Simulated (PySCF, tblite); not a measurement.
# C₃H₇I: NMR shieldings, spin-spin couplings, relativistic core levels, part 3 of 3

tblite 0.8.0 and PySCF 2.14.0. Atoms count from 0. The steps go on from the part before.

## Step 12: NMR shieldings: PBE/pcJ-1 I:dyall-v2z (no two-electron spin-orbit screening), spin–orbit

What the job is given:

```
{"job": {"kind": "hnmr", "xc": "PBE", "basis": {"default": "pcJ-1", "I": "dyall-v2z"}, "rel": "so", "snso": false}, "charge": 0, "multiplicity": 1}
C     -1.437364    -0.033025     0.115954
C     -0.005839     0.439949     0.233411
C      1.019449    -0.657472     0.056817
I      0.362384     2.029120    -1.229248
H     -1.628845    -0.489050    -0.867070
H     -2.155005     0.785686     0.263643
H     -1.627487    -0.798553     0.887869
H      0.151201     0.969038     1.183702
H      0.859132    -1.427919     0.830810
H      2.046961    -0.281283     0.156400
H      0.922385    -1.141044    -0.926735
```

Method: PBE/pcJ-1 I:dyall-v2z GIAO NMR shielding, X2C with spin-orbit coupling, one-electron part alone, Gaussian nuclei, gas phase.

Standard output:

```text
spin-free SCF
coarse grid: 40872 points
cycle   1  E = -7233.6227768665  dE = -2.657e-01  |g| = 5.109e-01  |ddm| = 2.596e+00
cycle   2  E = -7233.5522955627  dE =  7.048e-02  |g| = 6.900e-01  |ddm| = 9.758e-01
cycle   3  E = -7233.6721689805  dE = -1.199e-01  |g| = 1.454e-01  |ddm| = 6.796e-01
cycle   4  E = -7233.6748097236  dE = -2.641e-03  |g| = 1.195e-01  |ddm| = 3.116e-01
cycle   5  E = -7233.6783411681  dE = -3.531e-03  |g| = 1.181e-02  |ddm| = 1.175e-01
cycle   6  E = -7233.6783761472  dE = -3.498e-05  |g| = 5.037e-03  |ddm| = 2.306e-02
cycle   7  E = -7233.6783798777  dE = -3.731e-06  |g| = 5.263e-04  |ddm| = 3.945e-03
final grid: 85272 points
cycle   8  E = -7233.6793958699  dE = -6.562e-06  |g| = 6.207e-03  |ddm| = 2.411e-03
cycle   9  E = -7233.6793943543  dE =  1.516e-06  |g| = 2.527e-03  |ddm| = 4.144e-03
cycle  10  E = -7233.6793902975  dE =  4.057e-06  |g| = 4.589e-03  |ddm| = 7.856e-03
cycle  11  E = -7233.6793962001  dE = -5.903e-06  |g| = 1.502e-04  |ddm| = 4.901e-03
cycle  12  E = -7233.6793962049  dE = -4.868e-09  |g| = 1.956e-05  |ddm| = 1.751e-04
converged SCF energy = -7233.6793962049
two-component SCF
cycle   1  E = -7232.6678941121  dE = -7.233e+03  |FDS-SDF| = 1.266e+02
cycle   2  E = -7235.0247506714  dE = -2.357e+00  |FDS-SDF| = 8.919e-02
cycle   3  E = -7235.0247346144  dE =  1.606e-05  |FDS-SDF| = 2.164e-02
cycle   4  E = -7235.0246642981  dE =  7.032e-05  |FDS-SDF| = 2.064e-02
cycle   5  E = -7235.0247564895  dE = -9.219e-05  |FDS-SDF| = 8.345e-03
cycle   6  E = -7235.0247721685  dE = -1.568e-05  |FDS-SDF| = 8.116e-04
cycle   7  E = -7235.0247722395  dE = -7.101e-08  |FDS-SDF| = 1.336e-04
cycle   8  E = -7235.0247722447  dE = -5.199e-09  |FDS-SDF| = 2.942e-05
converged, E = -7235.0247722447

Field gradients (au) and densities at the nuclei (bohr^-3)
atom        Vxx        Vyy        Vzz        centre      nuclear mean
  0 C     -0.0298    -0.0551     0.0849        126.042        126.040
  1 C     -0.1634    -0.2111     0.3745        126.123        126.121
  2 C     -0.0296    -0.0553     0.0849        126.042        126.040
  3 I     -5.4671    -5.5719    11.0390     246316.749     238496.729
  4 H     -0.1354    -0.1461     0.2814          0.479          0.479
  5 H     -0.1372    -0.1470     0.2842          0.480          0.480
  6 H     -0.1338    -0.1452     0.2790          0.477          0.477
  7 H     -0.1375    -0.1405     0.2780          0.485          0.485
  8 H     -0.1337    -0.1450     0.2787          0.477          0.477
  9 H     -0.1371    -0.1470     0.2841          0.480          0.480
 10 H     -0.1355    -0.1462     0.2817          0.479          0.479
without picture change
  3 I                           11.9689                    538527.194

Core orbital energies (eV)
atom   shell        mean    spread
  3 I  1s       -32914.356   0.000
  3 I  2s        -5084.565   0.000
  3 I  3s        -1025.448   0.000
  3 I  4s         -179.058   0.000
  3 I  5s          -16.987   0.000
  3 I  2p1/2     -4777.895   0.000
  3 I  2p3/2     -4468.982   0.040
  3 I  3p1/2      -897.095   0.000
  3 I  3p3/2      -838.768   0.104
  3 I  4p1/2      -134.050   0.000
  3 I  4p3/2      -122.672   0.258
  3 I  3d3/2      -612.456   0.095
  3 I  3d5/2      -598.106   0.125
  3 I  4d3/2       -50.298   0.293
  3 I  4d5/2       -48.184   0.391

Shielding tensors (ppm)
atom      isotropic    diamagn.    paramagn.     s11        s22        s33       span
  0 C       146.45      245.95      -99.49     120.28     139.22     179.86      59.59
  1 C       157.96      243.25      -85.29     134.84     160.24     178.79      43.95
  2 C       146.48      246.17      -99.70     120.18     139.34     179.91      59.73
  3 I      4588.17     5088.00     -499.84    3523.32    3954.36    6286.83    2763.51
  4 H        29.58       29.05        0.53      25.23      28.45      35.06       9.83
  5 H        29.33       29.01        0.31      23.57      28.17      36.23      12.66
  6 H        29.50       29.04        0.47      23.71      27.48      37.31      13.60
  7 H        26.83       29.89       -3.07      20.44      25.48      34.56      14.12
  8 H        29.50       29.23        0.27      23.71      27.48      37.31      13.60
  9 H        29.33       29.14        0.18      23.55      28.19      36.23      12.68
 10 H        29.59       29.22        0.36      25.26      28.44      35.06       9.79
```

Run time: 79 s. Hardware: 1 thread of Arm Neoverse V1, shared host; peak memory 1.1 GiB.

From this job:

```
                       quantity       value
energy from spin-orbit coupling  -1.3454 Eh
```

## Step 13: NMR shieldings: GIAO PBE/pcJ-1 I:def2-TZVP (core potentials), core potentials from Rb on, else non-relativistic

The job, as its differences from that of step 12:

```diff
@@ -1,2 +1,2 @@
-{"job": {"kind": "hnmr", "xc": "PBE", "basis": {"default": "pcJ-1", "I": "dyall-v2z"}, "rel": "so", "snso": false}, "charge": 0, "multiplicity": 1}
+{"job": {"kind": "hnmr", "xc": "PBE", "basis": {"default": "pcJ-1", "I": "def2-TZVP"}, "rel": "ecp", "pop": false}, "charge": 0, "multiplicity": 1}
 C     -1.437364    -0.033025     0.115954
```

Level: GIAO PBE/pcJ-1 I:def2-TZVP NMR shielding, scalar-relativistic core potentials on the heavy atoms, no spin-orbit coupling, gas phase.

Standard output:

```text
coarse grid: 40872 points
cycle   1  E = -413.3757093431  dE = -3.930e+01  |g| = 3.916e+00  |ddm| = 1.901e+01
cycle   2  E = -404.7892307485  dE =  8.586e+00  |g| = 5.762e+00  |ddm| = 2.403e+01
cycle   3  E = -414.8470813516  dE = -1.006e+01  |g| = 1.768e+00  |ddm| = 2.280e+01
cycle   4  E = -415.7693349585  dE = -9.223e-01  |g| = 1.069e+00  |ddm| = 3.331e+00
cycle   5  E = -416.0123295824  dE = -2.430e-01  |g| = 4.831e-01  |ddm| = 1.091e+00
cycle   6  E = -416.0599590860  dE = -4.763e-02  |g| = 2.238e-01  |ddm| = 6.382e-01
cycle   7  E = -416.0685666843  dE = -8.608e-03  |g| = 1.213e-01  |ddm| = 3.077e-01
cycle   8  E = -416.0724690141  dE = -3.902e-03  |g| = 1.010e-02  |ddm| = 1.192e-01
cycle   9  E = -416.0724942698  dE = -2.526e-05  |g| = 3.818e-03  |ddm| = 1.678e-02
cycle  10  E = -416.0724973481  dE = -3.078e-06  |g| = 1.469e-03  |ddm| = 4.364e-03
final grid: 85272 points
cycle  11  E = -416.0725451083  dE =  1.166e-06  |g| = 2.703e-03  |ddm| = 4.686e-03
cycle  12  E = -416.0725381785  dE =  6.930e-06  |g| = 5.904e-03  |ddm| = 8.357e-03
cycle  13  E = -416.0725467303  dE = -8.552e-06  |g| = 7.940e-04  |ddm| = 5.785e-03
cycle  14  E = -416.0725468466  dE = -1.163e-07  |g| = 4.027e-05  |ddm| = 6.030e-04
cycle  15  E = -416.0725468471  dE = -4.882e-10  |g| = 8.026e-06  |ddm| = 5.845e-05
converged SCF energy = -416.0725468471

GIAO shielding tensors (ppm)
atom      isotropic    diamagn.    paramagn.     s11        s22        s33       span
  0 C      146.441     247.132    -100.691    121.051    139.283    178.989     57.937
  1 C      126.864     241.244    -114.380     87.266    131.530    161.795     74.530
  2 C      146.452     247.365    -100.913    120.972    139.350    179.034     58.061
  3 I          nan         nan         nan        nan        nan        nan        nan
  4 H       29.671      28.950       0.721     26.118     28.512     34.383      8.265
  5 H       29.421      28.785       0.636     24.318     28.291     35.653     11.335
  6 H       29.863      28.940       0.923     25.201     26.632     37.757     12.556
  7 H       27.093      28.953      -1.860     21.579     25.564     34.136     12.557
  8 H       29.859      29.146       0.713     25.198     26.622     37.756     12.558
  9 H       29.421      28.961       0.461     24.302     28.313     35.650     11.348
 10 H       29.674      29.143       0.531     26.140     28.499     34.384      8.245
```

Run time: 27 s. Hardware: 1 thread of Arm Neoverse V1, shared host; peak memory 0.93 GiB.

An atom whose core is replaced by a potential has no meaningful shielding, so its row holds no numbers.

## Step 14: Shieldings side by side

```
                                                                                                        run      I3     C1    H8    H6    H7     C0     C2   time
                                                                  step 5, PBE/pcJ-1 I:dyall-v2z, spin–orbit  4578.5  157.1  29.5  29.5  26.8  146.5  146.5  2 min
                                                            step 8, PBE/pcJ-1 I:dyall-v2z, non-relativistic  3345.0  130.8  29.9  29.9  27.2  146.6  146.6   24 s
                                                                  step 10, PBE/pcJ-1 I:dyall-v2z, spin-free  3232.5  126.8  29.9  29.9  27.1  146.6  146.6   38 s
step 12, PBE/pcJ-1 I:dyall-v2z (no two-electron spin-orbit screening), spin–orbit (one-electron part alone)  4588.2  158.0  29.5  29.5  26.8  146.5  146.5   79 s
   step 13, GIAO PBE/pcJ-1 I:def2-TZVP (core potentials), core potentials from Rb on, else non-relativistic       –  126.9  29.9  29.9  27.1  146.4  146.5   27 s
```

## Step 15: Outcome

What follows sums up all 3 parts.

```
                                                                                                                                     quantity                                        value
                                                                                                    strongest single infrared mode (GFN2-xTB)                         1232 cm⁻¹, 86 km/mol
                                                                                                                 zero-point energy (GFN2-xTB)                                58.1 kcal/mol
                                                                                                                                  point group                                           Cs
                                                                                                         rotational constants (main isotopes)                         8.04, 2.17, 1.80 GHz
                                                                  energy from spin-orbit coupling (step 5, PBE/pcJ-1 I:dyall-v2z, spin–orbit)                                   -1.2375 Eh
                                                                                       shieldings (step 5, PBE/pcJ-1 I:dyall-v2z, spin–orbit)  C0 146.5, C1 157.1, C2 146.5, I3 4578.5 ppm
                                                                                                        surface potential, least and greatest                           -0.62 V and 0.89 V
                                                                  energy from spin-orbit coupling (step 6, PBE/pcJ-1 I:dyall-v2z, spin–orbit)                                   -1.2375 Eh
                                                                         largest reduced coupling (step 6, PBE/pcJ-1 I:dyall-v2z, spin–orbit)       I3–C1: J = -57.7 Hz, K = -95·10¹⁹ T²/J
                                                                          I3 3d5/2 binding energy (step 7, PBE/pcJ-1 I:dyall-v2z, spin–orbit)                     621.9 eV, 3d3/2 633.5 eV
                                                                          I3 4d5/2 binding energy (step 7, PBE/pcJ-1 I:dyall-v2z, spin–orbit)                       55.6 eV, 4d3/2 57.3 eV
                                                                  energy from spin-orbit coupling (step 7, PBE/pcJ-1 I:dyall-v2z, spin–orbit)                                   -1.2375 Eh
                                                                                 shieldings (step 8, PBE/pcJ-1 I:dyall-v2z, non-relativistic)  C0 146.6, C1 130.8, C2 146.6, I3 3345.0 ppm
                                                                   largest reduced coupling (step 9, PBE/pcJ-1 I:dyall-v2z, non-relativistic)       I3–C1: J = -59.4 Hz, K = -98·10¹⁹ T²/J
                                                                                       shieldings (step 10, PBE/pcJ-1 I:dyall-v2z, spin-free)  C0 146.6, C1 126.8, C2 146.6, I3 3232.5 ppm
                                                                         largest reduced coupling (step 11, PBE/pcJ-1 I:dyall-v2z, spin-free)      I3–C1: J = -87.2 Hz, K = -143·10¹⁹ T²/J
energy from spin-orbit coupling (step 12, PBE/pcJ-1 I:dyall-v2z (no two-electron spin-orbit screening), spin–orbit (one-electron part alone))                                   -1.3454 Eh
                     shieldings (step 12, PBE/pcJ-1 I:dyall-v2z (no two-electron spin-orbit screening), spin–orbit (one-electron part alone))  C0 146.5, C1 158.0, C2 146.5, I3 4588.2 ppm
                        shieldings (step 13, GIAO PBE/pcJ-1 I:def2-TZVP (core potentials), core potentials from Rb on, else non-relativistic)             C0 146.4, C1 126.9, C2 146.5 ppm
```

In words: No mode is imaginary among the 27: a minimum at this level. The strongest single mode, at 1232 cm⁻¹, moves mainly H7. GFN2-xTB is a fitted tight-binding method: band positions and strengths are rough. Its intensities can rank the bands wrongly. Over 3 steps the energy fell by 0.076 eV; of the close pairs, C0–H6 changed most, 1.073 to 1.104 Å (PBE0/def2-SVP). In step 5, I3 has the widest tensor, 2794 ppm. At PBE/dyall-v2z+pcJ-1, counted by nearest atom on the grid, the HOMO lies on I3 89 %, the LUMO on I3 49 %; C1 32 %. Couplings to heavy atoms from non-relativistic runs lack large relativistic terms. The steps not marked spin–orbit leave spin-orbit coupling out. I3 moves most between the runs, by 1356 ppm; the labels say what changes from run to run.
